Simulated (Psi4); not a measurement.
**BCl2F (dichlorofluoroborane): B3LYP/6-311++G(2d,2p) (sweep point 8)**

What is the energy change on altering one bond length of BCl2F (dichlorofluoroborane) at B3LYP/6-311++G(2d,2p) (sweep point 8)? 

The calculation is run with Psi4 1.11.

## Step 1: The system as given

BCl2F has 4 atoms, charge 0, and is taken as a singlet. SMILES: `FB(Cl)Cl`. The coordinates come from a PBE0-D4/def2-TZVP relaxation.

Bond lengths: F1–B2 1.310 Å, B2–Cl3 1.739 Å, B2–Cl4 1.739 Å. Angles: F1–B2–Cl3 119.3°, F1–B2–Cl4 119.3°, Cl3–B2–Cl4 121.5°.

## Step 2: A single-point energy at B3LYP/6-311++G(2d,2p) (sweep point 8)

input.in reads:

```
memory 1600 mb

molecule {
  0 1
  F      0.114370    -1.165320    -0.781190
  B      0.007910    -0.080610    -0.054040
  Cl    -1.549540     0.373780     0.571420
  Cl     1.427260     0.872140     0.263810
  symmetry c1
}

set basis 6-311++G(2d,2p)
set reference rks
set puream true
set scf_type pk
set dft_radial_points 99
set dft_spherical_points 590

E = energy('b3lyp')
print_variables()
```

Command:

```sh
$ psi4 input.in input.out -n 1
```

input.out:

```text
[...]
  Running in c1 symmetry.
[...]
  Nuclear repulsion =  181.669072785720459
[...]
  Multiplicity = 1
[...]
  Nalpha       = 24
  Nbeta        = 24
[...]
    Number of basis functions: 124
[...]
   @RKS iter   1: -1045.24267234234026   -1.50923e-01   4.14254e-03 ADIIS/DIIS
[...]
   @RKS iter   8: -1045.33406412447539   -2.39336e-08   4.30952e-07 DIIS
[...]
    Orbital Energies [Eh]
    ---------------------
    Doubly Occupied:
       1A   -101.577083     2A   -101.577083     3A    -24.726306
       4A     -9.493378     5A     -9.493366     6A     -7.255496
       7A     -7.255496     8A     -7.250070     9A     -7.250069
      10A     -7.248230    11A     -7.248230    12A     -6.908654
      13A     -1.262574    14A     -0.887251    15A     -0.857360
      16A     -0.597370    17A     -0.520877    18A     -0.507793
      19A     -0.505521    20A     -0.415322    21A     -0.386176
      22A     -0.371788    23A     -0.354823    24A     -0.337355
[...]
  @RKS Final Energy: -1045.33406412447539
   => Energetics <=
    Nuclear Repulsion Energy =            181.6690727857204593
    One-Electron Energy =               -1804.6381439525862334
    Two-Electron Energy =                 634.9260842660746675
    DFT Exchange-Correlation Energy =     -57.2910772236841268
    Empirical Dispersion Energy =           0.0000000000000000
    VV10 Nonlocal Energy =                  0.0000000000000000
    Total Energy =                      -1045.3340641244753897
[...]
 Multipole Moments:
 ------------------------------------------------------------------------------------
     Multipole            Electronic (a.u.)      Nuclear  (a.u.)        Total (a.u.)
 ------------------------------------------------------------------------------------
 L = 1.  Multiply by 2.5417464519 to convert [e a0] to [Debye]
 Dipole X            :          0.0671141           -0.0786930           -0.0115788
 Dipole Y            :         -0.6838481            0.8018151            0.1179671
 Dipole Z            :         -0.4584356            0.5375133            0.0790778
 Magnitude           :                                                    0.1424907
[...]
```

It took 14 s on 1 thread of Intel Xeon at 2.70GHz, shared host; peak memory 0.77 GiB.

## Step 3: The distorted shape

input.inp reads:

```
memory 1600 mb

molecule system {
  0 1
  F     -0.595344    -1.641721    -0.940124
  B     -0.701804    -0.557011    -0.212974
  Cl    -2.259254    -0.102621     0.412486
  Cl     1.427260     0.872140     0.263810
  symmetry c1
}

set {
  basis                6-311++G(2d,2p)
  puream               true
  scf_type             pk
  dft_radial_points    99
  dft_spherical_points 590
}

e, wfn = energy('b3lyp', return_wfn=True)
print_variables()
```

Command:

```sh
$ psi4 -i input.inp -o input.out -n 1
```

input.out:

```text
[...]
  Running in c1 symmetry.
[...]
  Nuclear repulsion =  155.548784422842260
[...]
  Multiplicity = 1
[...]
  Nalpha       = 24
  Nbeta        = 24
[...]
    Number of basis functions: 124
[...]
   @RKS iter   1: -1045.12863090687324   -4.09485e-01   4.19942e-03 ADIIS/DIIS
[...]
   @RKS iter   9: -1045.23590054957049   -1.47304e-07   7.27351e-07 DIIS
[...]
    Orbital Energies [Eh]
    ---------------------
    Doubly Occupied:
       1A   -101.626365     2A   -101.536366     3A    -24.781574
       4A     -9.540997     5A     -9.446029     6A     -7.303758
       7A     -7.297480     8A     -7.295753     9A     -7.210493
      10A     -7.201633    11A     -7.201266    12A     -6.980412
      13A     -1.310051    14A     -0.913668    15A     -0.771081
      16A     -0.641705    17A     -0.557085    18A     -0.548780
      19A     -0.513390    20A     -0.409847    21A     -0.400932
      22A     -0.341179    23A     -0.300832    24A     -0.299292
[...]
  @RKS Final Energy: -1045.23590054957049
   => Energetics <=
    Nuclear Repulsion Energy =            155.5487844228422603
    One-Electron Energy =               -1752.0139715894977144
    Two-Electron Energy =                 608.3740216999779022
    DFT Exchange-Correlation Energy =     -57.1447350828929146
    Empirical Dispersion Energy =           0.0000000000000000
    VV10 Nonlocal Energy =                  0.0000000000000000
    Total Energy =                      -1045.2359005495704878
[...]
 Multipole Moments:
 ------------------------------------------------------------------------------------
     Multipole            Electronic (a.u.)      Nuclear  (a.u.)        Total (a.u.)
 ------------------------------------------------------------------------------------
 L = 1.  Multiply by 2.5417464519 to convert [e a0] to [Debye]
 Dipole X            :         -1.5117548            0.1972966           -1.3144582
 Dipole Y            :         -1.5782690            0.9870752           -0.5911937
 Dipole Z            :         -0.7045653            0.5993187           -0.1052467
 Magnitude           :                                                    1.4451253
[...]
```

Wall time 15 s (1 thread of Intel Xeon at 2.70GHz, shared host); peak memory 0.78 GiB.

## Step 4: Outcome

At B3LYP/6-311++G(2d,2p) (sweep point 8):

| quantity | value |
| --- | --- |
| first shape: total energy | -1045.33406 Eh |
| first shape: dipole moment | 0.36 D |
| first shape: HOMO energy | -9.18 eV |
| first shape: LUMO energy | -1.37 eV |
| first shape: HOMO–LUMO gap | 7.81 eV |
| distorted shape: total energy | -1045.23590 Eh |
| distorted shape: dipole moment | 3.67 D |
| distorted shape: HOMO energy | -8.14 eV |
| distorted shape: LUMO energy | -3.93 eV |
| distorted shape: HOMO–LUMO gap | 4.21 eV |
| energy change with the B2–Cl4 bond stretched from 1.739 to 2.608 Å | 2.671 eV |

What this shows: With the B2–Cl4 bond stretched from 1.739 to 2.608 Å the energy rises by 2.67 eV (258 kJ/mol). The first shape isn't relaxed at this level, so the change isn't measured from a minimum.
